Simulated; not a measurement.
# CdIn4: what a guessed cell relaxes into

Aim: relax a trial structure of CdIn4 and see where it ends.

Method: DFT PBE, scalar-relativistic, plane waves, PAW.

1 further run of the same task is left out (it didn't finish).

## 1. The system as given

The structure is cubic, space group Im-3m (No. 229). The conventional cell has a = 6.226 Å, b = 6.226 Å, c = 6.226 Å, α = 90.00°, β = 90.00°, γ = 90.00°. Cd (site symmetry m-3m) is surrounded by 8 In at 2.70 Å. In (site symmetry -3m) is surrounded by 2 Cd at 2.70 Å.

Coordinates:

```cif
data_structure
_symmetry_space_group_name_H-M 'Im-3m'
_symmetry_Int_Tables_number 229
_cell_length_a 6.2261
_cell_length_b 6.2261
_cell_length_c 6.2261
_cell_angle_alpha 90.000
_cell_angle_beta 90.000
_cell_angle_gamma 90.000
_cell_volume 241.35
loop_
_atom_site_label
_atom_site_type_symbol
_atom_site_symmetry_multiplicity
_atom_site_Wyckoff_symbol
_atom_site_fract_x
_atom_site_fract_y
_atom_site_fract_z
_atom_site_occupancy
Cd1 Cd 2 a 0.00000 0.00000 0.00000 1
In1 In 8 c 0.25000 0.25000 0.75000 1
```

The cell is invented: species swapped into a database cell of NiHg4 (Im-3m, No. 229), with Cd on the Ni sites and In on the Hg sites. Lengths come from tabulated atomic sizes and are only a guess.

## 2. A first look at the guess

The input, input.yaml:

```yaml
crystal:
  lattice:
    - [-3.1130614, 3.1130614, 3.1130614]
    - [3.1130614, -3.1130614, 3.1130614]
    - [3.1130614, 3.1130614, -3.1130614]
  atoms:
    - { symbol: Cd, position: [0.0, 0.0, 0.0] }
    - { symbol: In, position: [0.0, 0.0, 0.5] }
    - { symbol: In, position: [0.5, 0.0, 0.0] }
    - { symbol: In, position: [0.5, 0.5, 0.5] }
    - { symbol: In, position: [0.0, 0.5, 0.0] }
basis:
  ecutwfc: 420
kpoints:
  mp_grid: { grid: [4, 4, 4] }
hamiltonian:
  xc: pbe
scf:
  occupations: { method: gaussian, width: 0.1 }
  lower_state_search: "off"
output:
  forces: true
  stress: true
  eigenvalues: true
```

On the command line:

```sh
$ dft run input.yaml --threads 1 --pin off --max-ram 2048MiB --backend cpu --events-out ev --progress --plain --runs-dir out
```

The log of the run, cut to the lines that bear on the results:

```text
Warning: RAYON_NUM_THREADS=1 ignored (pool sized by the plan → 1); use --threads N
[...]
Pseudopotentials: kind: paw
Pseudopotential: Cd, paw, valence charge 20, recommended cutoff 420 eV (normal), Cd.paw
Pseudopotential: In, paw, valence charge 13, recommended cutoff 420 eV (normal), In.paw
Functional definition: PBE
[...]
Crystal: 5 atoms, lattice volume = 120.677 Å³
Basis set: ecut = 420 eV, 2347 PW (Γ), exchange–correlation on 80×80×80 points (8 copies of the dense FFT grid, shifted against one another)
Bands: 44, of which v1, the nominal top of the filled ones, is band 36 counted from 1 (35 counted from 0)
Symmetry: 48 space group operations
Space group: Im-3m (ITA 229), of the structure as read, at distance tolerance 4.9e-5 Å
k-points: 8 of 64
[...]
SCF iter   1: F=—  HF=-30643.474313 eV  |F-HF|=—  |Δ(HF+E_count)|=         —  Δρ=1.74e-3  dr2=3.70e-3  ethr=1.77e-3  ⟨swp⟩=7.2  Hψ=1380  notcnv=0  defer=1
[...]
SCF iter   6: F=-30643.474468 eV  HF=-30643.474468 eV  |F-HF|=2.23e-8  |Δ(HF+E_count)|=   2.07e-7  Δρ=4.93e-6  dr2=3.67e-8  ethr=1.39e-10  ⟨swp⟩=7.4  Hψ=1625  notcnv=0
[...]
SCF converged after 6 iterations
Free energy (F): -30643.474468 eV
[...]
E sigma→0 (E₀):  -30643.462292 eV
Entropy (-TS):   -0.024352 eV (-4.870 meV/atom)
Fermi energy:    11.869591 eV
[...]
--- Forces (eV/Å), atoms counted from 1 ---
  atom   1  Cd    -0.00000000     0.00000000     0.00000000
  atom   2  In     0.00000000     0.00000000    -0.00000000
  atom   3  In     0.00000000    -0.00000000    -0.00000000
  atom   4  In     0.00000000    -0.00000000     0.00000000
  atom   5  In     0.00000000    -0.00000000    -0.00000000
[...]
--- Stress (GPa, compression-positive) ---
       13.341897       0.000000       0.000000
       -0.000000      13.341897      -0.000000
       -0.000000      -0.000000      13.341897
  P = ⅓ Tr σ = 13.3419 GPa (133.419 kbar)
--- Band table (eV; the first three rows and the last of 8) ---
[...]
```

It took 2.3 s on 1 thread of Arm Neoverse V2, shared host; peak memory 0.37 GiB.

The probe gives pressure 13.3 GPa, largest force 0.00 eV/Å, gap on this mesh none (metal). A cheap, loose relaxation comes first.

## 3. Coarse relaxation

Changes to input.yaml since step 2:

```diff
@@ -24 +24,6 @@
   eigenvalues: true
+relax:
+  adjacent_minimum: "off"
+  f_tol: 0.04
+  max_steps: 70
+  cell: { stress_tol: 0.4 }
```

On the command line:

```sh
$ dft run input.yaml --threads 1 --pin off --max-ram 2048MiB --backend cpu --events-out ev --progress --plain --runs-dir out
```

The log of the run:

```text
Warning: RAYON_NUM_THREADS=1 ignored (pool sized by the plan → 1); use --threads N
Engine: dft, aarch64-unknown-linux-gnu
[... 4 set-up lines as earlier in the session ...]
  parameter kappa = 0.804
  parameter beta = 0.06672455060314922
  exchange = pbe_x(kappa = kappa, mu = beta*pi^2/3)
  correlation = pbe_c(beta = beta)
Crystal: 5 atoms, lattice volume = 120.677 Å³
Basis set: ecut = 420 eV, 2347 PW (Γ), exchange–correlation on 80×80×80 points (8 copies of the dense FFT grid, shifted against one another)
Bands: 44, of which v1, the nominal top of the filled ones, is band 36 counted from 1 (35 counted from 0)
[... 2 set-up lines as earlier in the session ...]
k-points: 8 of 64
Non-local potential: Cd, projectors of the file, l = 0: 3, l = 1: 2, l = 2: 2, l = 3: 1
Non-local potential: In, projectors of the file, l = 0: 2, l = 1: 2, l = 2: 2, l = 3: 2
PAW form: soft (Blöchl's): semilocal exchange-correlation on the pseudo side does not see the compensation charge
PAW one-centre angular grid: Cd, 590 points (default); XC on 64 Gauss nodes
PAW one-centre angular grid: In, 590 points (default); XC on 64 Gauss nodes
Initial density: superposition of atomic densities (neutral atoms: chi_scale 0, normalization atom), corrected by the library's trained network
Initial wavefunctions: pseudopotential atomic-orbital guess
Functional: x = pbe(κ = 0.804, μ = 0.2195149727645171), c = pbe(β = 0.06672455060314922)
SCF iter   1: F=—  HF=-30643.474314 eV  |F-HF|=—  |Δ(HF+E_count)|=         —  Δρ=1.74e-3  dr2=3.70e-3  ethr=1.77e-3  ⟨swp⟩=7.2  Hψ=1380  notcnv=0  defer=1
preconditioner: auto → Resta (q_TF=auto, 2.503 Å⁻¹)  ε∞=4.1  [insulator: Δε(μ)=0.118 eV  Ē_g=15.274 eV  σ=0.100 eV  W_gap=0.53  n_scr=42 (ndim 8)  ℏωp=27.0 eV  f_vac=0.008  D(μ)=4.91/eV (n_scr^D=42)  ε∞_Penn≈4.1]
SCF iter   2: F=—  HF=-30643.474279 eV  |F-HF|=—  |Δ(HF+E_count)|=   3.49e-5  Δρ=1.08e-3  dr2=8.09e-4  ethr=5.14e-6  ⟨swp⟩=2.1  Hψ=631  notcnv=0  defer=1
SCF iter   3: F=—  HF=-30643.474464 eV  |F-HF|=—  |Δ(HF+E_count)|=   1.85e-4  Δρ=2.25e-4  dr2=6.01e-5  ethr=1.12e-6  ⟨swp⟩=2.0  Hψ=387  notcnv=0  defer=1
SCF iter   4: F=—  HF=-30643.474467 eV  |F-HF|=—  |Δ(HF+E_count)|=   2.61e-6  Δρ=6.79e-5  dr2=4.81e-6  ethr=8.35e-8  ⟨swp⟩=2.1  Hψ=447  notcnv=0  defer=1
SCF iter   5: F=—  HF=-30643.474468 eV  |F-HF|=—  |Δ(HF+E_count)|=   8.08e-7  Δρ=2.59e-5  dr2=9.87e-7  ethr=6.69e-9  ⟨swp⟩=2.0  Hψ=607  notcnv=0  defer=1
SCF iter   6: F=-30643.474468 eV  HF=-30643.474468 eV  |F-HF|=2.23e-8  |Δ(HF+E_count)|=   2.07e-7  Δρ=4.93e-6  dr2=3.67e-8  ethr=1.39e-10  ⟨swp⟩=7.4  Hψ=1622  notcnv=0
SCF 1 converged in 6 iterations: F = -30643.474468 eV  dr2 = 3.67e-8
relax step   1: F+E_penalty+E_count = -30643.47446786 eV  Δ(F+E_penalty+E_count) = +0.000e0 eV  max|allowed force component| = 8.183e-29 eV/Å  Δτ_max = 0.0000 Å  P = +13.342 GPa  Ω = 120.677 Å³  (6 SCF iters, dr2 threshold 1.00e-7 eV, accepted)
Crystal: 5 atoms, lattice volume = 139.200 Å³
Basis set: ecut = 420 eV, 2731 PW (Γ), exchange–correlation on 80×80×80 points (8 copies of the dense FFT grid, shifted against one another)
Initial density: handed on by an earlier stage of this run
Initial wavefunctions: those handed on with the density
iter 1 solved again at ethr=7.06e-5 eV; its pass at ethr=3.10e-3 eV (dr2=5.08e-2 eV) is discarded
SCF iter   1: F=—  HF=-30644.401195 eV  |F-HF|=—  |Δ(HF+E_count)|=         —  Δρ=5.57e-3  dr2=5.00e-2  ethr=7.06e-5  ⟨swp⟩=1.2  Hψ=1994  notcnv=0
preconditioner: auto → LDOS  [metal: Δε(μ)=0.057 eV  Ē_g=14.733 eV  σ=0.100 eV  W_gap=0.30  n_scr=42 (ndim 8)  ℏωp=25.2 eV  f_vac=0.026  D(μ)=7.61/eV (n_scr^D=78)  β→1.0]
SCF iter   2: F=—  HF=-30644.394364 eV  |F-HF|=—  |Δ(HF+E_count)|=   6.83e-3  Δρ=4.16e-3  dr2=1.48e-2  ethr=6.94e-5  ⟨swp⟩=2.0  Hψ=697  notcnv=0
SCF iter   3: F=—  HF=-30644.392123 eV  |F-HF|=—  |Δ(HF+E_count)|=   2.24e-3  Δρ=1.54e-3  dr2=3.31e-3  ethr=2.06e-5  ⟨swp⟩=2.0  Hψ=663  notcnv=0
SCF iter   4: F=—  HF=-30644.391657 eV  |F-HF|=—  |Δ(HF+E_count)|=   4.65e-4  Δρ=4.99e-4  dr2=5.29e-4  ethr=4.60e-6  ⟨swp⟩=2.2  Hψ=468  notcnv=0
SCF iter   5: F=—  HF=-30644.391610 eV  |F-HF|=—  |Δ(HF+E_count)|=   4.77e-5  Δρ=2.33e-4  dr2=8.93e-5  ethr=7.35e-7  ⟨swp⟩=2.6  Hψ=623  notcnv=0
SCF iter   6: F=—  HF=-30644.391586 eV  |F-HF|=—  |Δ(HF+E_count)|=   2.32e-5  Δρ=6.53e-5  dr2=8.55e-6  ethr=1.24e-7  ⟨swp⟩=2.8  Hψ=632  notcnv=0
SCF iter   7: F=-30644.391588 eV  HF=-30644.391588 eV  |F-HF|=3.10e-8  |Δ(HF+E_count)|=   1.55e-6  Δρ=9.73e-6  dr2=2.13e-7  ethr=6.94e-10  ⟨swp⟩=5.8  Hψ=1633  notcnv=0
SCF 2 converged in 7 iterations: F = -30644.391588 eV  dr2 = 2.13e-7
relax step   2: F+E_penalty+E_count = -30644.39158801 eV  Δ(F+E_penalty+E_count) = -9.171e-1 eV  max|allowed force component| = 8.625e-29 eV/Å  Δτ_max = 0.0000 Å  P = +3.934 GPa  Ω = 139.200 Å³  energy of the carried Pulay correction = -5.885e-3 eV  (7 SCF iters, dr2 threshold 5.00e-7 eV, accepted)
Crystal: 5 atoms, lattice volume = 148.726 Å³
Basis set: ecut = 420 eV, 2899 PW (Γ), exchange–correlation on 80×80×80 points (8 copies of the dense FFT grid, shifted against one another)
iter 1 solved again at ethr=1.09e-5 eV; its pass at ethr=3.10e-3 eV (dr2=7.88e-3 eV) is discarded
SCF iter   1: F=—  HF=-30644.545465 eV  |F-HF|=—  |Δ(HF+E_count)|=         —  Δρ=2.38e-3  dr2=9.70e-3  ethr=1.09e-5  ⟨swp⟩=2.2  Hψ=1949  notcnv=0
preconditioner: auto → LDOS  [insulator: Δε(μ)=0.121 eV  Ē_g=14.426 eV  σ=0.100 eV  W_gap=0.53  n_scr=42 (ndim 8)  ℏωp=24.4 eV  f_vac=0.025  D(μ)=7.18/eV (n_scr^D=54)  ε∞_Penn≈3.9  β→1.0]
SCF iter   2: F=—  HF=-30644.543794 eV  |F-HF|=—  |Δ(HF+E_count)|=   1.67e-3  Δρ=1.72e-3  dr2=2.69e-3  ethr=1.09e-5  ⟨swp⟩=2.0  Hψ=643  notcnv=0
SCF iter   3: F=—  HF=-30644.543456 eV  |F-HF|=—  |Δ(HF+E_count)|=   3.37e-4  Δρ=7.14e-4  dr2=6.91e-4  ethr=3.74e-6  ⟨swp⟩=2.0  Hψ=643  notcnv=0
SCF iter   4: F=—  HF=-30644.543302 eV  |F-HF|=—  |Δ(HF+E_count)|=   1.55e-4  Δρ=2.57e-4  dr2=1.23e-4  ethr=9.59e-7  ⟨swp⟩=2.0  Hψ=403  notcnv=0
SCF iter   5: F=—  HF=-30644.543277 eV  |F-HF|=—  |Δ(HF+E_count)|=   2.44e-5  Δρ=1.08e-4  dr2=1.76e-5  ethr=1.71e-7  ⟨swp⟩=2.0  Hψ=606  notcnv=0
SCF iter   6: F=—  HF=-30644.543272 eV  |F-HF|=—  |Δ(HF+E_count)|=   4.90e-6  Δρ=2.47e-5  dr2=1.61e-6  ethr=2.44e-8  ⟨swp⟩=2.0  Hψ=621  notcnv=0
SCF iter   7: F=-30644.543272 eV  HF=-30644.543272 eV  |F-HF|=3.41e-9  |Δ(HF+E_count)|=   1.53e-8  Δρ=4.24e-6  dr2=3.30e-8  ethr=6.94e-10  ⟨swp⟩=5.5  Hψ=1344  notcnv=0
SCF 3 converged in 7 iterations: F = -30644.543272 eV  dr2 = 3.30e-8
relax step   3: F+E_penalty+E_count = -30644.54327231 eV  Δ(F+E_penalty+E_count) = -1.517e-1 eV  max|allowed force component| = 8.625e-29 eV/Å  Δτ_max = 0.0000 Å  P = +1.475 GPa  Ω = 148.726 Å³  energy of the carried Pulay correction = -8.429e-3 eV  (7 SCF iters, dr2 threshold 5.00e-7 eV, accepted)
Crystal: 5 atoms, lattice volume = 155.092 Å³
Basis set: ecut = 420 eV, 3043 PW (Γ), exchange–correlation on 80×80×80 points (8 copies of the dense FFT grid, shifted against one another)
iter 1 solved again at ethr=3.13e-6 eV; its pass at ethr=3.10e-3 eV (dr2=2.25e-3 eV) is discarded
SCF iter   1: F=—  HF=-30644.573618 eV  |F-HF|=—  |Δ(HF+E_count)|=         —  Δρ=1.29e-3  dr2=3.01e-3  ethr=3.13e-6  ⟨swp⟩=2.0  Hψ=1943  notcnv=0
preconditioner: auto → LDOS  [insulator: Δε(μ)=0.136 eV  Ē_g=14.255 eV  σ=0.100 eV  W_gap=0.58  n_scr=42 (ndim 8)  ℏωp=23.9 eV  f_vac=0.028  D(μ)=6.51/eV (n_scr^D=54)  ε∞_Penn≈3.8  β→1.0]
SCF iter   2: F=—  HF=-30644.573116 eV  |F-HF|=—  |Δ(HF+E_count)|=   5.02e-4  Δρ=9.64e-4  dr2=9.03e-4  ethr=3.13e-6  ⟨swp⟩=2.0  Hψ=643  notcnv=0
SCF iter   3: F=—  HF=-30644.572956 eV  |F-HF|=—  |Δ(HF+E_count)|=   1.60e-4  Δρ=3.82e-4  dr2=2.11e-4  ethr=1.25e-6  ⟨swp⟩=2.0  Hψ=640  notcnv=0
SCF iter   4: F=—  HF=-30644.572923 eV  |F-HF|=—  |Δ(HF+E_count)|=   3.38e-5  Δρ=1.23e-4  dr2=3.18e-5  ethr=2.94e-7  ⟨swp⟩=2.0  Hψ=403  notcnv=0
SCF iter   5: F=—  HF=-30644.572918 eV  |F-HF|=—  |Δ(HF+E_count)|=   4.97e-6  Δρ=5.56e-5  dr2=4.94e-6  ethr=4.42e-8  ⟨swp⟩=2.1  Hψ=611  notcnv=0
SCF iter   6: F=-30644.572916 eV  HF=-30644.572916 eV  |F-HF|=1.40e-7  |Δ(HF+E_count)|=   1.46e-6  Δρ=1.16e-5  dr2=3.45e-7  ethr=6.94e-10  ⟨swp⟩=3.1  Hψ=1521  notcnv=0
SCF 4 converged in 6 iterations: F = -30644.572916 eV  dr2 = 3.45e-7
relax step   4: F+E_penalty+E_count = -30644.57291606 eV  Δ(F+E_penalty+E_count) = -2.964e-2 eV  max|allowed force component| = 4.102e-29 eV/Å  Δτ_max = 0.0000 Å  P = +0.126 GPa  Ω = 155.092 Å³  energy of the carried Pulay correction = -9.982e-3 eV  (6 SCF iters, dr2 threshold 5.00e-7 eV, accepted)
Initial wavefunctions: pseudopotential atomic-orbital guess (no wavefunctions were taken with the density)
iter 1 solved again at ethr=5.57e-7 eV; its pass at ethr=3.10e-3 eV (dr2=4.01e-4 eV) is discarded
SCF iter   1: F=—  HF=-30644.581451 eV  |F-HF|=—  |Δ(HF+E_count)|=         —  Δρ=1.90e-4  dr2=8.22e-6  ethr=5.57e-7  ⟨swp⟩=2.9  Hψ=2069  notcnv=0
preconditioner: auto → LDOS  [insulator: Δε(μ)=0.142 eV  Ē_g=14.231 eV  σ=0.100 eV  W_gap=0.58  n_scr=42 (ndim 8)  ℏωp=23.9 eV  f_vac=0.027  D(μ)=6.51/eV (n_scr^D=54)  ε∞_Penn≈3.8  β→1.0]
SCF iter   2: F=—  HF=-30644.581540 eV  |F-HF|=—  |Δ(HF+E_count)|=   8.95e-5  Δρ=6.24e-5  dr2=3.94e-6  ethr=1.14e-8  ⟨swp⟩=2.0  Hψ=642  notcnv=0
SCF iter   3: F=—  HF=-30644.581512 eV  |F-HF|=—  |Δ(HF+E_count)|=   2.78e-5  Δρ=2.39e-5  dr2=6.04e-7  ethr=5.47e-9  ⟨swp⟩=2.0  Hψ=638  notcnv=0
SCF iter   4: F=—  HF=-30644.581512 eV  |F-HF|=—  |Δ(HF+E_count)|=   1.20e-7  Δρ=6.26e-6  dr2=6.45e-8  ethr=8.39e-10  ⟨swp⟩=2.0  Hψ=594  notcnv=0
SCF iter   5: F=—  HF=-30644.581512 eV  |F-HF|=—  |Δ(HF+E_count)|=   1.23e-8  Δρ=2.47e-6  dr2=1.36e-8  ethr=8.95e-11  ⟨swp⟩=2.0  Hψ=600  notcnv=0
SCF iter   6: F=-30644.581512 eV  HF=-30644.581512 eV  |F-HF|=3.42e-10  |Δ(HF+E_count)|=   3.48e-9  Δρ=5.26e-7  dr2=7.30e-10  ethr=4.44e-12  ⟨swp⟩=4.6  Hψ=1131  notcnv=0
SCF 5 converged in 6 iterations: F = -30644.581512 eV  dr2 = 7.30e-10
relax step   5: F+E_penalty+E_count = -30644.58151212 eV  Δ(F+E_penalty+E_count) = -8.596e-3 eV  max|allowed force component| = 1.173e-28 eV/Å  Δτ_max = 0.0000 Å  P = +0.206 GPa  Ω = 155.092 Å³  stress off target by 2.06e-1 GPa  SCF on the basis re-selected at this cell (its energy is not comparable with the rows above)  (6 SCF iters)
basis re-selected at this cell: Δ(F+E_penalty+E_count) = -8.596e-3 eV, ΔP = +0.080 GPa vs the last step (what re-selecting the basis moved, of the pressure what is left beyond the Pulay correction that the steps carried, after the strain that the cell walked since its last selection, with what the two solves' SCF thresholds leave and, on support functions, any second-order correction that the steps lacked; it is no measure of the basis error at this ecutwfc). This SCF's stress stands 2.06e-1 GPa from its target on what of the cell is left free (relax.cell.stress_tol is 4.00e-1 GPa) and its largest allowed force component is 1.17e-28 eV/Å (relax.f_tol is 4.00e-2 eV/Å): within both
SCF converged after 6 iterations
Free energy (F): -30644.581512 eV
Harris-Foulkes:  -30644.581512 eV  (|F-HF|=3.42e-10)
Internal energy: -30644.548983 eV  (E = F + TS)
E sigma→0 (E₀):  -30644.565248 eV
Entropy (-TS):   -0.032529 eV (-6.506 meV/atom)
Fermi energy:    8.320670 eV
--- Per-component energies (eV) ---
  E_band       = -727.233686
  E_kinetic    = 1467.759184
  E_local      = -9389.049134  (includes V_loc(G=0)·N_el)
  E_nonlocal   = 1495.742184
  E_hartree    = 4025.824906
  E_xc         = -1038.638263
  E_vxc        = -618.826873  (∫ρ·V_xc dr)
  E_paw        = -20690.807090  (= ΣΔE_a)
  E_vpaw       = -1734.507231  (= ΣTr[D̂ρ^β])
  E_aug_tail   = 0.000116  (compensation charges beyond the density's cutoff)
  E_ewald      = -6515.380886
  E_smearing   = -0.032529  (= −TS)
  E_closure    = 0.000000  (closes the sum)
  Σ components = -30644.581512   (vs F -30644.581512, Δ=0.00e0)
--- Forces (eV/Å), atoms counted from 1 ---
  atom   1  Cd    -0.00000000    -0.00000000     0.00000000
  atom   2  In    -0.00000000    -0.00000000    -0.00000000
  atom   3  In    -0.00000000    -0.00000000    -0.00000000
  atom   4  In    -0.00000000     0.00000000     0.00000000
  atom   5  In    -0.00000000    -0.00000000    -0.00000000
  max |Σ_I F_I| component: 1.27e-28 eV/Å
--- Stress (GPa, compression-positive) ---
        0.206098       0.000000      -0.000000
        0.000000       0.206098       0.000000
        0.000000      -0.000000       0.206098
  P = ⅓ Tr σ = 0.2061 GPa (2.061 kbar)
--- Band table (eV; the first three rows and the last of 8) ---
  k-point 0: bands = ["-95.1221", "-56.1739", "-56.1739", "-56.1739", "-6.5682", "-6.5682", "-6.5675", "-6.4466", "-6.4466", "-6.4466", "-6.4369", "-6.4369", "-6.3783", "-6.3783", "-6.3783", "-6.3024", "-6.3024", "-6.3024", "-6.2405", "-6.2405", "-6.2405", "-6.1322", "-6.1322", "-6.1322", "-1.1048", "-1.1048", "-1.1048", "-0.9630", "-0.9630", "-0.3326", "5.5814", "5.5814", "5.5814", "6.1898", "6.1898", "6.1898", "7.7532", "7.7532", "7.7532", "8.0551", "11.7759", "11.7759", "13.1530", "13.1530"]
  k-point 1: bands = ["-95.1221", "-56.1739", "-56.1739", "-56.1738", "-6.5448", "-6.5300", "-6.5104", "-6.4573", "-6.4177", "-6.4147", "-6.4126", "-6.4065", "-6.3961", "-6.3706", "-6.3617", "-6.3220", "-6.3001", "-6.2984", "-6.2659", "-6.2502", "-6.2501", "-6.1999", "-6.1645", "-6.1644", "-1.1296", "-1.1242", "-1.1210", "-0.9774", "-0.9767", "0.0664", "3.4697", "4.3731", "5.0425", "6.2607", "6.2754", "7.9615", "8.2668", "8.2894", "9.1609", "10.0501", "11.4291", "11.5529", "12.7277", "13.2512"]
  k-point 2: bands = ["-95.1221", "-56.1739", "-56.1739", "-56.1739", "-6.5045", "-6.4880", "-6.4703", "-6.4333", "-6.3952", "-6.3815", "-6.3796", "-6.3645", "-6.3479", "-6.3475", "-6.3457", "-6.3428", "-6.3357", "-6.3313", "-6.2899", "-6.2890", "-6.2659", "-6.2636", "-6.2122", "-6.2096", "-1.1583", "-1.1438", "-1.1374", "-0.9901", "-0.9901", "0.9895", "1.7500", "3.8702", "4.7119", "6.0526", "6.2603", "8.7919", "9.1594", "9.7229", "9.9575", "11.1174", "11.5989", "11.6234", "12.5285", "13.3220"]
  k-point 7: bands = ["-95.1221", "-56.1739", "-56.1739", "-56.1739", "-6.5375", "-6.5375", "-6.5375", "-6.4686", "-6.4686", "-6.4686", "-6.3470", "-6.3470", "-6.3470", "-6.3120", "-6.3120", "-6.3120", "-6.3074", "-6.3074", "-6.3074", "-6.2801", "-6.2215", "-6.2215", "-6.1263", "-6.1263", "-1.1638", "-1.1638", "-1.1638", "-1.0310", "-1.0310", "2.4816", "2.4816", "2.4816", "2.5411", "5.8373", "5.8373", "7.9958", "9.6751", "9.6751", "9.6751", "12.7106", "12.7106", "12.7106", "13.8530", "15.6314"]
--- Relaxed structure (4 steps of the walk, 4 accepted, 1 SCFs on fresh bases) ---
  F+E_penalty+E_count = -30644.58151212 eV   max|allowed force component| = 1.173e-28 eV/Å   (the final SCF, on the basis selected at the relaxed cell)
  cell:  # Å, volume = 155.0923 Å³
    - [-3.3846211281565473, 3.384621128156548, 3.384621128156548]
    - [3.3846211281565473, -3.384621128156548, 3.384621128156548]
    - [3.3846211281565473, 3.384621128156548, -3.384621128156548]
  atoms:
    - { symbol: Cd, position: [-4.289383524875555e-34, 4.8255564654826875e-34, 3.09330542659052e-34] }
    - { symbol: In, position: [0.0, 2.7755575615628914e-17, 0.5] }
    - { symbol: In, position: [0.49999999999999994, -2.7755575615628914e-17, -2.7755575615628914e-17] }
    - { symbol: In, position: [0.49999999999999994, 0.5, 0.5] }
    - { symbol: In, position: [0.0, 0.5, 2.7755575615628914e-17] }
```

Wall time 15 s (1 thread of Arm Neoverse V2, shared host); peak memory 0.41 GiB.

Step by step:

```
step  E - E(step 1) (eV/cell)  largest force component (eV/Å)  pressure (GPa)  volume (Å³)
   1                   0.0000                          0.0000           13.34       120.68
   2                  -0.9171                          0.0000            3.93       139.20
   3                  -1.0688                          0.0000            1.48       148.73
   4                  -1.0984                          0.0000            0.13       155.09
   5                  -1.1070                          0.0000            0.21       155.09
```

Step 1 is the start. Step 5 repeats the geometry before it on a plane-wave basis chosen anew for that cell, so its energy need not be comparable with the rows above.

Lengths and angles in the start's conventional setting:

|  | before | after | change |
| --- | --- | --- | --- |
| a (Å) | 6.226 | 6.769 | +8.7 % |
| b (Å) | 6.226 | 6.769 | +8.7 % |
| c (Å) | 6.226 | 6.769 | +8.7 % |
| volume (Å³/atom) | 24.14 | 31.02 | +28.5 % |
| shortest distance (Å) | 2.696 | 2.931 | +8.7 % |
| space group (0.01 Å) | Im-3m | Im-3m | same |

The run keeps the 48 symmetry operations of the start, so it could not have lowered the symmetry.

[end of part 1 of 2]
